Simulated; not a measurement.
# MgO2 (R-3m): equation of state

Aim: energy against volume of MgO2 in PBEsol, for its equilibrium volume and stiffness.

All numbers are computed with an electronic-structure code; they aren't measurements. Logs are shortened: lines on timing, memory, paths and dates and some standing lists are left out, and cuts for length are marked.

## (1) The crystal as given

The structure is trigonal, space group R-3m (No. 166). Conventional cell: a = 3.210 Å, b = 3.210 Å, c = 10.482 Å, α = 90.00°, β = 90.00°, γ = 120.00°. Mg (site symmetry -3m) has 6 O at 2.11 Å as nearest neighbours. O (site symmetry 3m) has 1 O at 1.49 Å as nearest neighbours.

The cell comes from a database or a generator and needn't be the stable form of this composition.

## (2) Single point, PBEsol, 9.77 Å³/atom (volume scaled by 0.94)

input.yaml reads:

```yaml
crystal:
  lattice:
    - [1.5720015991, 0.9075955464, 3.42265317]
    - [-1.5720015991, 0.9075955464, 3.42265317]
    - [0.0, -1.8151910928, 3.42265317]
  atoms:
    - { symbol: Mg, position: [0.0, 0.0, 0.0] }
    - { symbol: O, position: [0.571214, 0.571214, 0.571214] }
    - { symbol: O, position: [0.428786, 0.428786, 0.428786] }
hamiltonian:
  xc: pbesol
  pseudopotentials: { kind: paw }
kpoints:
  mp_grid: { grid: [10, 10, 10] }
scf:
  occupations: { method: fermi_dirac, width: 0.05 }
output:
  forces: true
  stress: true
  eigenvalues: true
```

Potentials or basis: built-in PAW.

Launch:

```console
$ dft run input.yaml --threads 2 --pin off --max-ram 5632MiB --backend cpu --events-out ev --progress --plain --runs-dir out
```

What it wrote:

```text
Warning: RAYON_NUM_THREADS=2 ignored (pool sized by the plan → 2); use --threads N
Engine: dft, x86_64-unknown-linux-gnu
Pseudopotentials: kind: paw
Pseudopotential: Mg, paw, valence charge 10, recommended cutoff 420 eV (normal), Mg.paw
Pseudopotential: O, paw, valence charge 6, recommended cutoff 420 eV (normal), O.paw
Functional definition: PBEsol
  exchange = pbesol_x
  correlation = pbesol_c
Crystal: 3 atoms, lattice volume = 29.299 Å³
Basis set: ecut = 420 eV, 563 PW (Γ), exchange–correlation on 54×54×54 points (8 copies of the dense FFT grid, shifted against one another)
Bands: 15, of which v1, the nominal top of the filled ones, is band 11 counted from 1 (10 counted from 0)
Symmetry: 12 space group operations
Space group: R-3m (ITA 166), of the structure as read, at distance tolerance 3.1e-5 Å
k-points: 116 of 1000
Non-local potential: Mg, projectors of the file, l = 0: 3, l = 1: 2, l = 2: 1
Non-local potential: O, projectors of the file, l = 0: 2, l = 1: 2, l = 2: 1
PAW form: soft (Blöchl's): semilocal exchange-correlation on the pseudo side does not see the compensation charge
PAW frozen core: Mg, regenerated for the run's functional, and the local potential with it (the file was generated under x = pbe(κ = 0.804, μ = 0.2195149727645171), c = pbe(β = 0.06672455060314922))
PAW frozen core: O, regenerated for the run's functional, and the local potential with it (the file was generated under x = pbe(κ = 0.804, μ = 0.2195149727645171), c = pbe(β = 0.06672455060314922))
PAW one-centre angular grid: Mg, 110 points (default); XC on 64 Gauss nodes
PAW one-centre angular grid: O, 110 points (default); XC on 64 Gauss nodes
Initial density: superposition of atomic densities (neutral atoms: chi_scale 0, normalization atom), corrected by the library's trained network
Initial wavefunctions: pseudopotential atomic-orbital guess
Functional: x = pbesol(κ = 0.804, μ = 0.12345679012345678), c = pbesol(β = 0.046)
SCF iter   1: F=—  HF=-3033.666843 eV  |F-HF|=—  |Δ(HF+E_count)|=         —  Δρ=1.40e-2  dr2=4.96e-2  ethr=1.77e-3  ⟨swp⟩=5.2  Hψ=9287  notcnv=0
preconditioner: auto → none  [insulator: Δε(μ)=2.617 eV  Ē_g=16.707 eV  σ=0.050 eV  W_gap=1.00  n_scr=8 (ndim 8)  ℏωp=25.7 eV  f_vac=0.033  D(μ)=0.00/eV (n_scr^D=0)  ε∞_Penn≈3.4]
SCF iter   2: F=—  HF=-3033.652760 eV  |F-HF|=—  |Δ(HF+E_count)|=   1.41e-2  Δρ=5.06e-3  dr2=3.76e-3  ethr=2.25e-4  ⟨swp⟩=2.0  Hψ=3707  notcnv=0
SCF iter   3: F=—  HF=-3033.651635 eV  |F-HF|=—  |Δ(HF+E_count)|=   1.12e-3  Δρ=1.43e-3  dr2=1.72e-4  ethr=1.71e-5  ⟨swp⟩=2.0  Hψ=2755  notcnv=0
SCF iter   4: F=—  HF=-3033.651756 eV  |F-HF|=—  |Δ(HF+E_count)|=   1.21e-4  Δρ=2.04e-4  dr2=3.54e-6  ethr=7.81e-7  ⟨swp⟩=2.2  Hψ=2792  notcnv=0
SCF iter   5: F=—  HF=-3033.651773 eV  |F-HF|=—  |Δ(HF+E_count)|=   1.76e-5  Δρ=1.83e-5  dr2=3.83e-8  ethr=1.61e-8  ⟨swp⟩=2.5  Hψ=2837  notcnv=0
SCF iter   6: F=-3033.651773 eV  HF=-3033.651773 eV  |F-HF|=1.05e-9  |Δ(HF+E_count)|=   1.08e-8  Δρ=4.32e-6  dr2=3.49e-9  ethr=1.74e-10  ⟨swp⟩=2.2  Hψ=6509  notcnv=0
SCF 1 converged in 6 iterations: F = -3033.651773 eV  dr2 = 3.49e-9
SCF converged after 6 iterations
Free energy (F): -3033.651773 eV
Harris-Foulkes:  -3033.651773 eV  (|F-HF|=1.05e-9)
Internal energy: -3033.651773 eV  (E = F + TS)
E sigma→0 (E₀):  -3033.651773 eV
Fermi energy:    8.482495 eV
--- Per-component energies (eV) ---
  E_band       = -339.599728
  E_kinetic    = 427.538034
  E_local      = -2096.918538  (includes V_loc(G=0)·N_el)
  E_nonlocal   = 192.952726
  E_hartree    = 729.104926
  E_xc         = -175.125572
  E_vxc        = -225.166835  (∫ρ·V_xc dr)
  E_paw        = -584.834125  (= ΣΔE_a)
  E_vpaw       = -96.220001  (= ΣTr[D̂ρ^β])
  E_aug_tail   = 0.004936  (compensation charges beyond the density's cutoff)
  E_ewald      = -1526.503597
  E_core_change = 0.129438  (= ΣΔE_core)
  E_smearing   = -0.000000  (= −TS)
  E_closure    = -0.000000  (closes the sum)
  Σ components = -3033.651773   (vs F -3033.651773, Δ=0.00e0)
--- Forces (eV/Å), atoms counted from 1 ---
  atom   1  Mg     0.00000000     0.00000000    -0.00000000
  atom   2  O      0.00000000     0.00000000    -0.00569555
  atom   3  O      0.00000000    -0.00000000     0.00569555
  max |Σ_I F_I| component: 4.63e-18 eV/Å
--- Stress (GPa, compression-positive) ---
        2.972105       0.000000       0.000000
        0.000000       2.972105      -0.000000
        0.000000      -0.000000       4.966632
  P = ⅓ Tr σ = 3.6369 GPa (36.369 kbar)
--- Band table (eV; the first three rows and the last of 116) ---
  k-point 0: bands = ["-65.8587", "-32.8242", "-32.7907", "-32.7907", "-14.7182", "-7.3733", "-1.0442", "3.5277", "3.5277", "6.2095", "6.2095", "11.8053", "12.2399", "19.6136", "21.4249"]
  k-point 1: bands = ["-65.8584", "-32.8236", "-32.7951", "-32.7916", "-14.6658", "-7.4090", "-0.9637", "3.2258", "3.4889", "6.1341", "6.1635", "12.0129", "12.4345", "19.6328", "21.0665"]
  k-point 2: bands = ["-65.8576", "-32.8222", "-32.8066", "-32.7939", "-14.5253", "-7.5020", "-0.7503", "2.5042", "3.3903", "5.9837", "6.0452", "12.0502", "13.3425", "19.4585", "19.9213"]
  k-point 115: bands = ["-65.8585", "-32.8301", "-32.7908", "-32.7908", "-14.1654", "-9.2572", "1.9606", "2.9577", "2.9577", "7.1094", "7.1094", "9.7285", "11.9882", "17.0083", "21.5539"]
```

It took 1.3 s on 2 threads of AMD EPYC 7R13 (Zen 3), shared host; peak memory 0.38 GiB.

Results:

```
Free energy            : -3033.6518 eV
Pressure               : 3.6 GPa
Largest force          : 0.006 eV/Å
Band gap on the k mesh : 2.62 eV, direct
```

Caveat: the pressure holds a Pulay correction of +0.9 GPa for the finite cutoff; the PAW data sets come from PBE, with cores solved anew for the run's functional, which leaves a small shift of forces and pressure.

## (3) Single point, PBEsol, 9.97 Å³/atom (volume scaled by 0.96)

input.yaml: that of step 2 with these lines changed.

```diff
@@ -2,5 +2,5 @@
   lattice:
-    - [1.5720015991, 0.9075955464, 3.42265317]
-    - [-1.5720015991, 0.9075955464, 3.42265317]
-    - [0.0, -1.8151910928, 3.42265317]
+    - [1.5830723976, 0.9139872749, 3.4467571555]
+    - [-1.5830723976, 0.9139872749, 3.4467571555]
+    - [0.0, -1.8279745499, 3.4467571555]
   atoms:
```

Potentials or basis: built-in PAW.

Launch:

```console
$ dft run input.yaml --threads 2 --pin off --max-ram 5632MiB --backend cpu --events-out ev --progress --plain --runs-dir out
```

It took 1.4 s on 2 threads of AMD EPYC 7R13 (Zen 3), shared host; peak memory 0.38 GiB.

Results (log left out):

* Free energy: -3033.6597 eV
* Pressure: 0.5 GPa
* Largest force: 0.113 eV/Å
* Band gap on the k mesh: 2.48 eV, direct

Caveat: the pressure holds a Pulay correction of +0.9 GPa for the finite cutoff; the PAW data sets come from PBE, with cores solved anew for the run's functional, which leaves a small shift of forces and pressure.

## (4) Single point, PBEsol, 10.18 Å³/atom (volume scaled by 0.98)

input.yaml: that of step 3 with these lines changed.

```diff
@@ -2,5 +2,5 @@
   lattice:
-    - [1.5830723976, 0.9139872749, 3.4467571555]
-    - [-1.5830723976, 0.9139872749, 3.4467571555]
-    - [0.0, -1.8279745499, 3.4467571555]
+    - [1.5939904833, 0.9202908347, 3.4705286457]
+    - [-1.5939904833, 0.9202908347, 3.4705286457]
+    - [0.0, -1.8405816693, 3.4705286457]
   atoms:
@@ -20 +20,5 @@
   eigenvalues: true
+  write_density: true
+  write_potential: true
+  elf: true
+  volumetric_format: npy
```

Launch:

```console
$ dft run input.yaml --threads 2 --pin off --max-ram 5632MiB --backend cpu --events-out ev --progress --plain --runs-dir out
```

Run time: 2.1 s. Hardware: 2 threads of AMD EPYC 7R13 (Zen 3), shared host; peak memory 0.38 GiB.

It converged, with:

| Quantity | Value |
| --- | --- |
| Free energy | -3033.6561 eV |
| Pressure | -2.3 GPa |
| Largest force | 0.212 eV/Å |
| Band gap on the k mesh | 2.36 eV, direct |

Caveat: the pressure holds a Pulay correction of +0.9 GPa for the finite cutoff; the PAW data sets come from PBE, with cores solved anew for the run's functional, which leaves a small shift of forces and pressure.

## (5) Single point, PBEsol, 10.39 Å³/atom

input.yaml: that of step 4 with these lines changed.

```diff
@@ -2,5 +2,5 @@
   lattice:
-    - [1.5939904833, 0.9202908347, 3.4705286457]
-    - [-1.5939904833, 0.9202908347, 3.4705286457]
-    - [0.0, -1.8405816693, 3.4705286457]
+    - [1.604761016, 0.9265092046, 3.4939788749]
+    - [-1.604761016, 0.9265092046, 3.4939788749]
+    - [0.0, -1.8530184092, 3.4939788749]
   atoms:
```

Launch:

```console
$ dft run input.yaml --threads 2 --pin off --max-ram 5632MiB --backend cpu --events-out ev --progress --plain --runs-dir out
```

Wall time 1.6 s (2 threads of AMD EPYC 7R13 (Zen 3), shared host); peak memory 0.39 GiB.

Results (log left out):

| Item | Value |
| --- | --- |
| Free energy | -3033.6422 eV |
| Pressure | -4.8 GPa |
| Largest force | 0.304 eV/Å |
| Band gap on the k mesh | 2.23 eV, direct |

Caveat: the pressure holds a Pulay correction of +0.9 GPa for the finite cutoff; the PAW data sets come from PBE, with cores solved anew for the run's functional, which leaves a small shift of forces and pressure.

## (6) Single point, PBEsol, 10.60 Å³/atom (volume scaled by 1.02)

input.yaml: that of step 5 with these lines changed.

```diff
@@ -2,5 +2,5 @@
   lattice:
-    - [1.604761016, 0.9265092046, 3.4939788749]
-    - [-1.604761016, 0.9265092046, 3.4939788749]
-    - [0.0, -1.8530184092, 3.4939788749]
+    - [1.6153888821, 0.932645206, 3.5171184822]
+    - [-1.6153888821, 0.932645206, 3.5171184822]
+    - [0.0, -1.8652904119, 3.5171184822]
   atoms:
@@ -20,5 +20 @@
   eigenvalues: true
-  write_density: true
-  write_potential: true
-  elf: true
-  volumetric_format: npy
```

Potentials or basis: built-in PAW.

Launch:

```console
$ dft run input.yaml --threads 2 --pin off --max-ram 5632MiB --backend cpu --events-out ev --progress --plain --runs-dir out
```

It took 1.3 s on 2 threads of AMD EPYC 7R13 (Zen 3), shared host; peak memory 0.38 GiB.

The run converged. Its results:

```yaml
Free_energy: -3033.6189 eV
Pressure: -7.1 GPa
Largest_force: 0.389 eV/Å
Band_gap_on_the_k_mesh: 2.11 eV, direct
```

Caveat: the pressure holds a Pulay correction of +0.8 GPa for the finite cutoff; the PAW data sets come from PBE, with cores solved anew for the run's functional, which leaves a small shift of forces and pressure.

## (7) Single point, PBEsol, 10.81 Å³/atom (volume scaled by 1.04)

input.yaml: that of step 6 with these lines changed.

```diff
@@ -2,5 +2,5 @@
   lattice:
-    - [1.6153888821, 0.932645206, 3.5171184822]
-    - [-1.6153888821, 0.932645206, 3.5171184822]
-    - [0.0, -1.8652904119, 3.5171184822]
+    - [1.6258787142, 0.9387015134, 3.5399575539]
+    - [-1.6258787142, 0.9387015134, 3.5399575539]
+    - [0.0, -1.8774030267, 3.5399575539]
   atoms:
```

Launch:

```console
$ dft run input.yaml --threads 2 --pin off --max-ram 5632MiB --backend cpu --events-out ev --progress --plain --runs-dir out
```

Wall time 1.4 s (2 threads of AMD EPYC 7R13 (Zen 3), shared host); peak memory 0.38 GiB.

The run converged. Its results:

```yaml
Free_energy: -3033.5872 eV
Pressure: -9.1 GPa
Largest_force: 0.469 eV/Å
Band_gap_on_the_k_mesh: 2.00 eV, direct
```

Caveat: the pressure holds a Pulay correction of +0.8 GPa for the finite cutoff; the PAW data sets come from PBE, with cores solved anew for the run's functional, which leaves a small shift of forces and pressure.

## (8) Single point, PBEsol, 11.01 Å³/atom (volume scaled by 1.06)

input.yaml: that of step 7 with these lines changed.

```diff
@@ -2,5 +2,5 @@
   lattice:
-    - [1.6258787142, 0.9387015134, 3.5399575539]
-    - [-1.6258787142, 0.9387015134, 3.5399575539]
-    - [0.0, -1.8774030267, 3.5399575539]
+    - [1.6362349088, 0.9446806651, 3.5625056621]
+    - [-1.6362349088, 0.9446806651, 3.5625056621]
+    - [0.0, -1.8893613302, 3.5625056621]
   atoms:
@@ -20 +20,5 @@
   eigenvalues: true
+  write_density: true
+  write_potential: true
+  elf: true
+  volumetric_format: npy
```

Launch:

```console
$ dft run input.yaml --threads 2 --pin off --max-ram 5632MiB --backend cpu --events-out ev --progress --plain --runs-dir out
```

It took 1.8 s on 2 threads of AMD EPYC 7R13 (Zen 3), shared host; peak memory 0.39 GiB.

The run converged. Its results:

| Item | Value |
| --- | --- |
| Free energy | -3033.5481 eV |
| Pressure | -11.0 GPa |
| Largest force | 0.542 eV/Å |
| Band gap on the k mesh | 1.90 eV, direct |

Caveat: the pressure holds a Pulay correction of +0.8 GPa for the finite cutoff; the PAW data sets come from PBE, with cores solved anew for the run's functional, which leaves a small shift of forces and pressure.

## (9) Equation of state, PBEsol

Potentials or basis: built-in PAW.

No new run: the results of the series are fitted here.

What came out:

```
Equilibrium volume                        : 10.01 Å³/atom
Bulk modulus at fixed shape and positions : 140 GPa
Pressure derivative of the bulk modulus   : 4.2
```

Energy against volume, from the lowest point:
| volume (Å³/atom) | energy (meV/atom) |
| --- | --- |
| 9.766 | 2.64 |
| 9.974 | 0.00 |
| 10.182 | 1.21 |
| 10.390 | 5.85 |
| 10.598 | 13.62 |
| 10.805 | 24.16 |
| 11.013 | 37.21 |

Caveat: the cell was scaled at fixed shape and fractional positions, which overstates the stiffness of a crystal with free parameters, most of all of layers and chains.
